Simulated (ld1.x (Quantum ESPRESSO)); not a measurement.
# Arsenic: generating and testing a PAW potential, part 2 of 2

Do these settings give a usable potential? It is generated, then checked for transferability, scattering, ghosts and hardness.

ld1.x (Quantum ESPRESSO) 7.5; revPBE, scalar-relativistic. Step numbers count through all parts.

## 3. Configuration tests

Input file As.test.in:

```
 &input
   title='As', zed=33., rel=1, dft='REVPBE', iswitch=2,
   config='[Ar] 3d10 4s2 4p3 4f-2'
 /
 &test
   file_pseudo='As.UPF', nconf=8,
   configts(1)='3d10 4s2 4p3',
   configts(2)='3d10 4s2 4p2',
   configts(3)='3d10 4s2 4p1',
   configts(4)='3d10 4s2 4p0',
   configts(5)='3d9 4s2 4p3',
   configts(6)='3d10 4s1 4p4',
   configts(7)='3d10 4s1 4p3',
   configts(8)='3d10 4s2 4p2.5'
 /
```

Run with:

```console
$ ld1.x < As.test.in > As.test.out
```

As.test.out, the pseudopotential blocks, each with the warnings that came before it:

```text
     ---------------------- Testing the pseudopotential ----------------------

     As
     scalar relativistic calculation

     atomic number is 33.00   valence charge is 15.00
     dft =SLA  PW   REVX PBC   lsd =0 sic =0 latt =0  beta=0.20 tr2=1.0E-14
     mesh =1209 r(mesh) =  99.83237 xmin = -7.00 dx = 0.01250

     n l     nl             e AE (Ry)        e PS (Ry)    De AE-PS (Ry)
     3 2     3D   1(10.00)       -2.98339       -2.98350        0.00011
     1 0     4S   1( 2.00)       -1.06075       -1.06076        0.00001
     2 1     4P   1( 3.00)       -0.37883       -0.37884        0.00000

     eps = 8.1E-15  iter =  7

     Etot =   -4521.946516 Ry,   -2260.973258 Ha,  -61524.216621 eV
     Etotps =  -356.754575 Ry,    -178.377288 Ha,   -4853.893270 eV

     Ekin =     363.168489 Ry,     181.584245 Ha,    4941.159014 eV
     Encl =    -750.748168 Ry,    -375.374084 Ha,  -10214.449191 eV
     Ehrt =     198.379652 Ry,      99.189826 Ha,    2699.092663 eV
     Ecxc =    -167.554548 Ry,     -83.777274 Ha,   -2279.695756 eV
     (Ecc =     -71.037819 Ry,     -35.518909 Ha,    -966.518760 eV)

     ---------------------- End of pseudopotential test ----------------------

     ---------------------- Testing the pseudopotential ----------------------

     As
     scalar relativistic calculation

     atomic number is 33.00   valence charge is 15.00
     dft =SLA  PW   REVX PBC   lsd =0 sic =0 latt =0  beta=0.20 tr2=1.0E-14
     mesh =1209 r(mesh) =  99.83237 xmin = -7.00 dx = 0.01250

     n l     nl             e AE (Ry)        e PS (Ry)    De AE-PS (Ry)
     3 2     3D   1(10.00)       -3.70025       -3.71290        0.01265  !
     1 0     4S   1( 2.00)       -1.71167       -1.71471        0.00304
     2 1     4P   1( 2.00)       -0.97675       -0.96913       -0.00762  !

     eps = 7.0E-15  iter = 28

     Etot =   -4521.277313 Ry,   -2260.638657 Ha,  -61515.111646 eV
     Etotps =  -356.087342 Ry,    -178.043671 Ha,   -4844.815095 eV
     dEtot_ae =       0.669203 Ry
     dEtot_ps =       0.667234 Ry,   Delta E=       0.001970 Ry

     Ekin =     361.712937 Ry,     180.856469 Ha,    4921.355223 eV
     Encl =    -738.933213 Ry,    -369.466607 Ha,  -10053.698535 eV
     Ehrt =     188.138747 Ry,      94.069374 Ha,    2559.758063 eV
     Ecxc =    -167.005813 Ry,     -83.502907 Ha,   -2272.229846 eV
     (Ecc =     -71.037819 Ry,     -35.518909 Ha,    -966.518760 eV)

     ---------------------- End of pseudopotential test ----------------------

     ---------------------- Testing the pseudopotential ----------------------

     As
     scalar relativistic calculation

     atomic number is 33.00   valence charge is 15.00
     dft =SLA  PW   REVX PBC   lsd =0 sic =0 latt =0  beta=0.20 tr2=1.0E-14
     mesh =1209 r(mesh) =  99.83237 xmin = -7.00 dx = 0.01250

     n l     nl             e AE (Ry)        e PS (Ry)    De AE-PS (Ry)
     3 2     3D   1(10.00)       -4.54807       -4.57690        0.02884  !
     1 0     4S   1( 2.00)       -2.45158       -2.45124       -0.00035
     2 1     4P   1( 1.00)       -1.66030       -1.62146       -0.03884  !

     eps = 6.5E-16  iter = 28

     Etot =   -4519.964953 Ry,   -2259.982477 Ha,  -61497.256082 eV
     Etotps =  -354.793669 Ry,    -177.396835 Ha,   -4827.213788 eV
     dEtot_ae =       1.981563 Ry
     dEtot_ps =       1.960906 Ry,   Delta E=       0.020657 Ry

     Ekin =     358.506140 Ry,     179.253070 Ha,    4877.724521 eV
     Encl =    -723.805998 Ry,    -361.902999 Ha,   -9847.882287 eV
     Ehrt =     176.849263 Ry,      88.424631 Ha,    2406.156800 eV
     Ecxc =    -166.343074 Ry,     -83.171537 Ha,   -2263.212822 eV
     (Ecc =     -71.037819 Ry,     -35.518909 Ha,    -966.518760 eV)

     ---------------------- End of pseudopotential test ----------------------

     ---------------------- Testing the pseudopotential ----------------------

     As
     scalar relativistic calculation

     atomic number is 33.00   valence charge is 15.00
     dft =SLA  PW   REVX PBC   lsd =0 sic =0 latt =0  beta=0.20 tr2=1.0E-14
     mesh =1209 r(mesh) =  99.83237 xmin = -7.00 dx = 0.01250

     n l     nl             e AE (Ry)        e PS (Ry)    De AE-PS (Ry)
     3 2     3D   1(10.00)       -5.50113       -5.55081        0.04967  !
     1 0     4S   1( 2.00)       -3.25451       -3.22760       -0.02691  !
     2 1     4P   1( 0.00)       -2.40610       -2.26467       -0.14144  !

     eps = 2.8E-15  iter = 20

     Etot =   -4517.936547 Ry,   -2258.968273 Ha,  -61469.658203 eV
     Etotps =  -352.842111 Ry,    -176.421055 Ha,   -4800.661482 eV
     dEtot_ae =       4.009970 Ry
     dEtot_ps =       3.912464 Ry,   Delta E=       0.097505 Ry

     Ekin =     352.058700 Ry,     176.029350 Ha,    4790.002628 eV
     Encl =    -704.331972 Ry,    -352.165986 Ha,   -9582.924672 eV
     Ehrt =     165.027841 Ry,      82.513920 Ha,    2245.318157 eV
     Ecxc =    -165.596679 Ry,     -82.798339 Ha,   -2253.057594 eV
     (Ecc =     -71.037819 Ry,     -35.518909 Ha,    -966.518760 eV)

     ---------------------- End of pseudopotential test ----------------------

     BEWARE! Errors in PS-KS equations
     Warning: n=1, l=0 expected 0 nodes, found 1
     Warning: n=2, l=1 expected 0 nodes, found 1
     Warning: n=3, l=2 expected 0 nodes, found 1
     ---------------------- Testing the pseudopotential ----------------------

     As
     scalar relativistic calculation

     atomic number is 33.00   valence charge is 15.00
     dft =SLA  PW   REVX PBC   lsd =0 sic =0 latt =0  beta=0.20 tr2=1.0E-14
     mesh =1209 r(mesh) =  99.83237 xmin = -7.00 dx = 0.01250

     n l     nl             e AE (Ry)        e PS (Ry)    De AE-PS (Ry)
     3 2     3D   1( 9.00)       -4.52609      -10.17167        5.64558  !
     1 0     4S   1( 2.00)       -1.91844       -1.66297       -0.25547  !
     2 1     4P   1( 3.00)       -1.11575       -1.12569        0.00994  !

     eps = 6.6E-15  iter = 42

     Etot =   -4518.214731 Ry,   -2259.107366 Ha,  -61473.443094 eV
     Etotps =  -342.228908 Ry,    -171.114454 Ha,   -4656.261504 eV
     dEtot_ae =       3.731785 Ry
     dEtot_ps =      14.525667 Ry,   Delta E=     -10.793881 Ry

     Ekin =     318.744542 Ry,     159.372271 Ha,    4336.740422 eV
     Encl =    -616.863823 Ry,    -308.431912 Ha,   -8392.859877 eV
     Ehrt =     117.339734 Ry,      58.669867 Ha,    1596.488409 eV
     Ecxc =    -161.449361 Ry,     -80.724680 Ha,   -2196.630458 eV
     (Ecc =     -71.037819 Ry,     -35.518909 Ha,    -966.518760 eV)

     ---------------------- End of pseudopotential test ----------------------

     ---------------------- Testing the pseudopotential ----------------------

     As
     scalar relativistic calculation

     atomic number is 33.00   valence charge is 15.00
     dft =SLA  PW   REVX PBC   lsd =0 sic =0 latt =0  beta=0.20 tr2=1.0E-14
     mesh =1209 r(mesh) =  99.83237 xmin = -7.00 dx = 0.01250

     n l     nl             e AE (Ry)        e PS (Ry)    De AE-PS (Ry)
     3 2     3D   1(10.00)       -3.10532       -3.07740       -0.02792  !
     1 0     4S   1( 1.00)       -1.12472       -1.11305       -0.01167  !
     2 1     4P   1( 4.00)       -0.42644       -0.43062        0.00418

     eps = 6.8E-15  iter = 35

     Etot =   -4521.256324 Ry,   -2260.628162 Ha,  -61514.826080 eV
     Etotps =  -356.073240 Ry,    -178.036620 Ha,   -4844.623235 eV
     dEtot_ae =       0.690192 Ry
     dEtot_ps =       0.681335 Ry,   Delta E=       0.008857 Ry

     Ekin =     363.662258 Ry,     181.831129 Ha,    4947.877082 eV
     Encl =    -749.398310 Ry,    -374.699155 Ha,  -10196.083436 eV
     Ehrt =     197.170925 Ry,      98.585462 Ha,    2682.647097 eV
     Ecxc =    -167.508113 Ry,     -83.754056 Ha,   -2279.063978 eV
     (Ecc =     -71.037819 Ry,     -35.518909 Ha,    -966.518760 eV)

     ---------------------- End of pseudopotential test ----------------------

     ---------------------- Testing the pseudopotential ----------------------

     As
     scalar relativistic calculation

     atomic number is 33.00   valence charge is 15.00
     dft =SLA  PW   REVX PBC   lsd =0 sic =0 latt =0  beta=0.20 tr2=1.0E-14
     mesh =1209 r(mesh) =  99.83237 xmin = -7.00 dx = 0.01250

     n l     nl             e AE (Ry)        e PS (Ry)    De AE-PS (Ry)
     3 2     3D   1(10.00)       -3.82274       -3.80958       -0.01316  !
     1 0     4S   1( 1.00)       -1.77769       -1.77353       -0.00416
     2 1     4P   1( 3.00)       -1.03024       -1.03600        0.00576  !

     eps = 1.8E-15  iter = 23

     Etot =   -4520.536082 Ry,   -2260.268041 Ha,  -61505.026686 eV
     Etotps =  -355.346956 Ry,    -177.673478 Ha,   -4834.741633 eV
     dEtot_ae =       1.410434 Ry
     dEtot_ps =       1.407619 Ry,   Delta E=       0.002815 Ry

     Ekin =     362.517728 Ry,     181.258864 Ha,    4932.304958 eV
     Encl =    -737.811986 Ry,    -368.905993 Ha,  -10038.443464 eV
     Ehrt =     186.904413 Ry,      93.452207 Ha,    2542.964093 eV
     Ecxc =    -166.957111 Ry,     -83.478556 Ha,   -2271.567220 eV
     (Ecc =     -71.037819 Ry,     -35.518909 Ha,    -966.518760 eV)

     ---------------------- End of pseudopotential test ----------------------

     ---------------------- Testing the pseudopotential ----------------------

     As
     scalar relativistic calculation

     atomic number is 33.00   valence charge is 15.00
     dft =SLA  PW   REVX PBC   lsd =0 sic =0 latt =0  beta=0.20 tr2=1.0E-14
     mesh =1209 r(mesh) =  99.83237 xmin = -7.00 dx = 0.01250

     n l     nl             e AE (Ry)        e PS (Ry)    De AE-PS (Ry)
     3 2     3D   1(10.00)       -3.32311       -3.32883        0.00572  !
     1 0     4S   1( 2.00)       -1.37280       -1.37461        0.00180
     2 1     4P   1( 2.50)       -0.66506       -0.66292       -0.00214

     eps = 3.6E-15  iter = 23

     Etot =   -4521.686754 Ry,   -2260.843377 Ha,  -61520.682367 eV
     Etotps =  -356.494959 Ry,    -178.247480 Ha,   -4850.361017 eV
     dEtot_ae =       0.259763 Ry
     dEtot_ps =       0.259616 Ry,   Delta E=       0.000147 Ry

     Ekin =     362.616203 Ry,     181.308102 Ha,    4933.644781 eV
     Encl =    -745.251947 Ry,    -372.625973 Ha,  -10139.669288 eV
     Ehrt =     193.438300 Ry,      96.719150 Ha,    2631.862143 eV
     Ecxc =    -167.297515 Ry,     -83.648758 Ha,   -2276.198653 eV
     (Ecc =     -71.037819 Ry,     -35.518909 Ha,    -966.518760 eV)

     ---------------------- End of pseudopotential test ----------------------
```

1 test gave no usable energy difference (3d9 4s2 4p3).

The tests as a table, with energies relative to 3d10 4s2 4p3. The frozen-core shift comes from a second all-electron run, not shown, with the core orbitals held at their reference shape; it is that run's ΔE less the relaxed one.

| valence configuration | charge | ΔE all-electron (eV) | error AE − PS (meV) | frozen-core shift (meV) |
| --- | --- | --- | --- | --- |
| 3d10 4s2 4p2 | +1 | 9.105 | +27 | +1.0 |
| 3d10 4s2 4p1 | +2 | 26.961 | +281 | +3.3 |
| 3d10 4s2 4p0 | +3 | 54.558 | +1327 | +8.8 |
| 3d10 4s1 4p4 | 0 | 9.391 | +121 | +0.8 |
| 3d10 4s1 4p3 | +1 | 19.190 | +38 | +2.0 |
| 3d10 4s2 4p2.5 | +0.5 | 3.534 | +2.0 | +0.3 |

## 4. Does it scatter like the atom?

Taken from the files of the generation run. The phase is arctan(r·u′/u) with u = r·R, unwrapped, with energies in Ry. A pole is an energy at which the radial function vanishes at the test radius. The pseudo phase is shifted by a multiple of π to meet the all-electron one at the reference energy. Levels narrower than the energy grid can be missing from the poles. Left out: f, where the overlap operator is not positive , so their phases aren't trusted. The last column is the largest difference on the grid between −1 and +1 Ry.

| channel | radius (bohr) | reference (Ry) | poles AE | poles PS | window around the reference with phases within 0.05 rad (Ry) | largest difference near zero (rad) |
| --- | --- | --- | --- | --- | --- | --- |
| s | 2.25 | -1.06 | 0.45 | 0.45 | below 4.4 | 0.000 |
| p | 2.25 | -0.38 | 1.83 | 1.83 | the whole range | 0.000 |
| d | 2.25 | -2.98 | -2.95, 4.24 | -2.95, 4.24 | the whole range | 0.000 |

Phases (rad) along the scan:

```
E (Ry)    d AE    d PS    p AE    p PS
 -5.00   1.370   1.370   1.349   1.349
 -4.48   1.358   1.358   1.332   1.333
 -3.96   1.341   1.341   1.312   1.312
 -3.44   1.309   1.309   1.285   1.286
 -2.92  -1.665  -1.666   1.249   1.249
 -2.40  -1.818  -1.818   1.196   1.196
 -1.88  -1.856  -1.856   1.109   1.109
 -1.36  -1.898  -1.898   0.941   0.941
 -0.84  -1.955  -1.955   0.523   0.523
 -0.32  -2.042  -2.042  -0.452  -0.452
  0.20  -2.197  -2.197  -1.120  -1.120
  0.72  -2.527  -2.527  -1.368  -1.368
  1.24  -3.264  -3.264  -1.488  -1.488
  1.76  -4.015  -4.015  -1.563  -1.563
  2.28  -4.357  -4.357  -1.618  -1.618
  2.80  -4.518  -4.518  -1.665  -1.665
  3.32  -4.611  -4.611  -1.711  -1.711
  3.84  -4.674  -4.674  -1.763  -1.763
  4.36  -4.723  -4.723  -1.830  -1.830
  4.88  -4.765  -4.765  -1.927  -1.928
```

## 5. Plane-wave convergence, by spherical Bessel functions

A separate test, outside the generator: the pseudo-atom's Hamiltonian at the reference potential is diagonalised in spherical Bessel functions j_l(qr) that vanish at 20 bohr, with q² up to the cutoff.

No cutoffs are read. The overlap operator is not positive in f (lowest eigenvalue -2.115), so the test is not defined there. Ghost test: ghost states, bound below the all-electron valence or empty levels of the same l: s at -408.2 eV, p at -93.9 eV (f not tested).

## 6. Summary of results

This closing draws on all 2 parts.

| quantity | value |
| --- | --- |
| cutoffs | not determined |
| bound ghosts | s at -408.19 eV, p at -93.87 eV |
| largest test error (AE − PS) | +1327 meV, for 3d10 4s2 4p0 (1 test unsolved) |
| largest phase difference near zero energy, channels read | 0.000 rad |
| lowest eigenvalue of the overlap (Bessel basis) | -2.115 (f) |

A bound ghost (s, p) makes it unfit for use: electrons can fall into a state that the atom doesn't have. The overlap operator is not positive definite in f, so a plane-wave run would break down once the basis is large enough. By total energies transferability is poor: the largest error is 1327 meV on 54.6 eV, for 3d10 4s2 4p0. That test lies far up in energy; among those under 40 eV, nearer to bonding, the largest error is 281 meV. Freezing the core alone would shift it much less, so the error comes from the pseudisation. Of the tests 1 gave no usable energy difference, which is a warning in itself. No cutoffs are read. Near zero energy the phases of the channels with partial waves that could be evaluated agree within 0.001 rad. These are tests on the free atom; a crystal test is still owed.

The run behind this took 4 s (wall time) on one thread (processor not recorded).
